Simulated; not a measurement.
# CsSb3: one candidate structure, part 3 of 3

Where does CsSb3 go from the start given, AlF3 type (R-3c, No. 167)?

DFT PBE, scalar-relativistic, plane waves, PAW. Earlier steps stand in the parts before.

### 5 Second relaxation

Input file input.yaml:

```yaml
crystal:
  lattice:
    - [4.3425647841, 2.5071809471, 5.0997914109]
    - [-4.3425647841, 2.5071809471, 5.0997914109]
    - [0.0, -5.0143618942, 5.0997914108]
  atoms:
    - { symbol: Cs, position: [0.5, 0.5, 0.5] }
    - { symbol: Cs, position: [0.0, 0.0, 0.0] }
    - { symbol: Sb, position: [0.9387896189, 0.5612103811, 0.75] }
    - { symbol: Sb, position: [0.75, 0.9387896189, 0.5612103811] }
    - { symbol: Sb, position: [0.5612103811, 0.75, 0.9387896189] }
    - { symbol: Sb, position: [0.0612103811, 0.4387896189, 0.25] }
    - { symbol: Sb, position: [0.25, 0.0612103811, 0.4387896189] }
    - { symbol: Sb, position: [0.4387896189, 0.25, 0.0612103811] }
basis:
  ecutwfc: 420
kpoints:
  mp_grid: { grid: [6, 6, 6] }
hamiltonian:
  xc: pbe
scf:
  occupations: { method: gaussian, width: 0.1 }
output:
  forces: true
  stress: true
  eigenvalues: true
relax:
  adjacent_minimum: "off"
  f_tol: 0.01
  max_steps: 80
  cell: { stress_tol: 0.05 }
```

On the command line:

```
$ dft run input.yaml --threads 1 --pin off --max-ram 2560MiB --backend cpu --events-out ev --progress --plain --runs-dir out
```

What it wrote, cut to the lines that bear on the results:

```text
Warning: RAYON_NUM_THREADS=1 ignored (pool sized by the plan → 1); use --threads N
[...]
Pseudopotentials: kind: paw
Pseudopotential: Cs, paw, valence charge 9, recommended cutoff 420 eV (normal), Cs.paw
Pseudopotential: Sb, paw, valence charge 15, recommended cutoff 420 eV (normal), Sb.paw
Functional definition: PBE
[...]
Crystal: 8 atoms, lattice volume = 333.147 Å³
[...]
    - { symbol: Sb, position: [0.9387896188999999, 0.5612103810999999, 0.7499999999999999] }
    - { symbol: Sb, position: [0.7499999999999998, 0.9387896188999998, 0.5612103810999998] }
    - { symbol: Sb, position: [0.5612103810999998, 0.7499999999999998, 0.9387896188999998] }
    - { symbol: Sb, position: [0.06121038109999999, 0.43878961889999996, 0.24999999999999992] }
    - { symbol: Sb, position: [0.24999999999999994, 0.06121038109999993, 0.4387896188999999] }
    - { symbol: Sb, position: [0.43878961889999996, 0.25, 0.06121038109999999] }
```

Run time: 79 s. Hardware: 1 thread of Arm Neoverse V2, shared host; peak memory 0.82 GiB.

Step by step:

| step | energy from step 1 (eV/cell) | largest force component (eV/Å) | pressure (GPa) | volume (Å³) |
| --- | --- | --- | --- | --- |
| 1 | 0.0000 | 0.0064 | -0.01 | 333.15 |
| 2 | 0.0000 | 0.0064 | -0.01 | 333.15 |

Step 1 is the start. Step 2 repeats the geometry before it on a plane-wave basis chosen anew for that cell, so its energy need not be comparable with the rows above.

Lengths and angles in the start's conventional setting:

|  | before | after | change |
| --- | --- | --- | --- |
| a (Å) | 8.685 | 8.685 | 0.0 % |
| b (Å) | 8.685 | 8.685 | 0.0 % |
| c (Å) | 15.299 | 15.299 | 0.0 % |
| volume (Å³/atom) | 41.64 | 41.64 | 0.0 % |
| shortest distance (Å) | 2.840 | 2.840 | 0.0 % |
| space group (0.01 Å) | R-3c | R-3c | same |

Forces and stress were held to the start's 12 operations: a distortion of lower symmetry was not tested.

### 6 Variant: dispersion d4, occupations.method cold, occupations.width 0.15

Edit input.yaml of step 5 so:

```diff
@@ -20,12 +20,8 @@
   xc: pbe
+  dispersion: d4
 scf:
-  occupations: { method: gaussian, width: 0.1 }
+  occupations: { method: cold, width: 0.15 }
 output:
   forces: true
+  eigenvalues: true
   stress: true
-  eigenvalues: true
-relax:
-  adjacent_minimum: "off"
-  f_tol: 0.01
-  max_steps: 80
-  cell: { stress_tol: 0.05 }
```

On the command line:

```
$ dft run input.yaml --threads 1 --pin off --max-ram 2560MiB --backend cpu --events-out ev --progress --plain --runs-dir out
```

What it wrote, cut to the lines that bear on the results:

```text
Warning: RAYON_NUM_THREADS=1 ignored (pool sized by the plan → 1); use --threads N
[...]
[... 4 set-up lines as earlier in the session ...]
[...]
Crystal: 8 atoms, lattice volume = 333.147 Å³
[...]
  atom   5  Sb    -0.01326368    -0.02297336    -0.00000000
  atom   6  Sb    -0.02652736     0.00000000     0.00000000
  atom   7  Sb     0.01326368    -0.02297336    -0.00000000
  atom   8  Sb     0.01326368     0.02297336     0.00000000
[...]
--- Stress (GPa, compression-positive) ---
       -1.122915       0.000000       0.000000
        0.000000      -1.122915      -0.000000
        0.000000      -0.000000      -1.108008
  P = ⅓ Tr σ = -1.1179 GPa (-11.179 kbar)
--- Band table (eV; the first three rows and the last of 32) ---
[...]
```

It took 30 s on 1 thread of Arm Neoverse V2, shared host; peak memory 0.8 GiB.

| run | ending | energy change | pressure (GPa) | gap (eV) | force (eV/Å) | cycles | time |
| --- | --- | --- | --- | --- | --- | --- | --- |
| step 5 | converged | 0 | 0.0 | 0.00 | 0.01 | - | 79 s |
| variant | converged | -293.3 meV/atom (σ→0) (offset of the dispersion model) | -1.1 | 0.00 | 0.03 | 7 | 30 s |

Changing the dispersion term and smearing moves the energy by -293.3 meV/atom (σ→0 values), and the pressure goes from 0.0 to -1.1 GPa and the largest force goes from 0.01 to 0.03 eV/Å.

### 7 Results

The summary covers parts 1 to 3. Changes of volume or cell count from the first structure of part 1.

Formation energies count from the elements, computed with the same settings in runs not shown here.

| quantity | value |
| --- | --- |
| cell (conventional) | a = 8.685 Å, b = 8.685 Å, c = 15.299 Å, α = 90.00°, β = 90.00°, γ = 120.00° |
| space group | R-3c (No. 167) |
| volume | 41.64 Å³/atom |
| gap on the mesh | none (metal) |
| formation energy from the elements | -0.035 eV/atom |

The space group stayed R-3c, and from the first guess the volume went from 35.27 to 41.64 Å³/atom. With -0.03 eV/atom it lies under the elements, which doesn't yet make it stable against other compounds of them. Spin-orbit coupling is left out, which matters for the bands of Sb.
